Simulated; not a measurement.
This script for the program, Python API starts 8 runs on CH3FSeSi, SMILES FC1[SiH2][Se]1. What input does the engine get in each?

Script `ch3fsesi.py`:
```python
import dft as az
import numpy as np

SETTINGS = {
    "basis": "def2-SVP",
    "functional": "PBE",
}

system = (
    az.Crystal.molecule()
    .atom("F", (-1.548, -0.6353, 0.8542))
    .atom("C", (-0.5658, -0.6867, -0.0695))
    .atom("Si", (0.6723, 0.6069, 0.1583))
    .atom("Se", (-0.7508, 0.4788, -1.5961))
    .atom("H", (-0.1885, -1.7111, -0.3147))
    .atom("H", (0.3504, 1.6623, 1.1469))
    .atom("H", (2.0917, 0.2171, -0.2247))
)

symbols = [site.symbol for site in system.cartesian_sites]
start = np.array([site.position_ang for site in system.cartesian_sites])
axis = (start[6] - start[2]) / np.linalg.norm(start[6] - start[2])
moving = [6]
lengths, energies = [1.29, 1.4, 1.52, 1.67, 1.9, 2.28, 2.74, 3.35], []
for length in lengths:
    xyz = start.copy()
    xyz[moving] += (length - np.linalg.norm(start[6] - start[2])) * axis
    point = az.Crystal.molecule()
    for symbol, place in zip(symbols, xyz):
        point = point.atom(symbol, place.tolist())
    model = (
        point.calculation()
        .basis(gaussian=SETTINGS["basis"])
        .functional(SETTINGS["functional"])
        .spin("collinear")
    )
    r = model.run(threads=1, pin="off").report
    energies.append(r["free_energy_ev"])
    print(f"r = {length:6.3f} A  E = {energies[-1]:.5f} eV  <S^2> = {abs(r['mean_field']['state']['spin_squared']):.3f}")

print("energy above the lowest point (eV):", [round(e - min(energies), 3) for e in energies])
```

Run 1:
```yaml
crystal:
  periodic: [false, false, false]
  atoms:
    - { symbol: F, position_ang: [-1.548, -0.6353, 0.8542] }
    - { symbol: C, position_ang: [-0.5658, -0.6867, -0.0695] }
    - { symbol: Si, position_ang: [0.6723, 0.6069, 0.1583] }
    - { symbol: Se, position_ang: [-0.7508, 0.4788, -1.5961] }
    - { symbol: H, position_ang: [-0.1885, -1.7111, -0.3147] }
    - { symbol: H, position_ang: [0.3504, 1.6623, 1.1469] }
    - { symbol: H, position_ang: [1.876159412090192, 0.2762924201544618, -0.1665401823520809] }
basis:
  gaussian:
    orbitals: def2-SVP
hamiltonian:
  xc: pbe
magnetization:
  spin_polarized: true
```

Run 2, against run 1:
```diff
-    - { symbol: H, position_ang: [1.876159412090192, 0.2762924201544618, -0.1665401823520809] }
+    - { symbol: H, position_ang: [1.9788140906405185, 0.24810107613662524, -0.19423973278520404] }
```

Run 3, against run 1:
```diff
-    - { symbol: H, position_ang: [1.876159412090192, 0.2762924201544618, -0.1665401823520809] }
+    - { symbol: H, position_ang: [2.09080101269542, 0.21734688266262164, -0.22445742416679298] }
```

Run 4, against run 1:
```diff
-    - { symbol: H, position_ang: [1.876159412090192, 0.2762924201544618, -0.1665401823520809] }
+    - { symbol: H, position_ang: [2.2307846652640473, 0.17890414082011724, -0.2622295383937791] }
```

Run 5, against run 1:
```diff
-    - { symbol: H, position_ang: [1.876159412090192, 0.2762924201544618, -0.1665401823520809] }
+    - { symbol: H, position_ang: [2.445426265869275, 0.11995860332827708, -0.3201467802084912] }
```

Run 6, against run 1:
```diff
-    - { symbol: H, position_ang: [1.876159412090192, 0.2762924201544618, -0.1665401823520809] }
+    - { symbol: H, position_ang: [2.80005151904313, 0.022570323993932523, -0.41583613625018945] }
```

Run 7, against run 1:
```diff
-    - { symbol: H, position_ang: [1.876159412090192, 0.2762924201544618, -0.1665401823520809] }
+    - { symbol: H, position_ang: [3.2293347202535863, -0.09532075098974788, -0.5316706198796137] }
```

Run 8, against run 1:
```diff
-    - { symbol: H, position_ang: [1.876159412090192, 0.2762924201544618, -0.1665401823520809] }
+    - { symbol: H, position_ang: [3.7986015740326695, -0.25165456781593254, -0.685277217736024] }
```

```console
$ python ch3fsesi.py
r =  1.290 A  E = -76997.42288 eV  <S^2> = 0.000
r =  1.400 A  E = -76997.83889 eV  <S^2> = 0.000
r =  1.520 A  E = -76997.93009 eV  <S^2> = 0.000
r =  1.670 A  E = -76997.73629 eV  <S^2> = 0.000
r =  1.900 A  E = -76997.13871 eV  <S^2> = 0.000
r =  2.280 A  E = -76996.01255 eV  <S^2> = 0.000
r =  2.740 A  E = -76994.92302 eV  <S^2> = 0.213
r =  3.350 A  E = -76994.42074 eV  <S^2> = 0.886
energy above the lowest point (eV): [0.507, 0.091, 0.0, 0.194, 0.791, 1.918, 3.007, 3.509]
```

What to keep in mind:
- Total energies depend on the basis set; only differences at equal settings carry meaning.
- The rest of the molecule is held rigid at a force-field or estimated start geometry, and the basis set is modest; single-reference methods fail as a bond breaks.
- The expectation value of S² is noticeably off S(S+1) in at least one run, so that state is spin-contaminated.
- Finished in 45 s on 1 thread of Arm Neoverse V2, with other jobs on the host, peak memory 0.28 GiB.
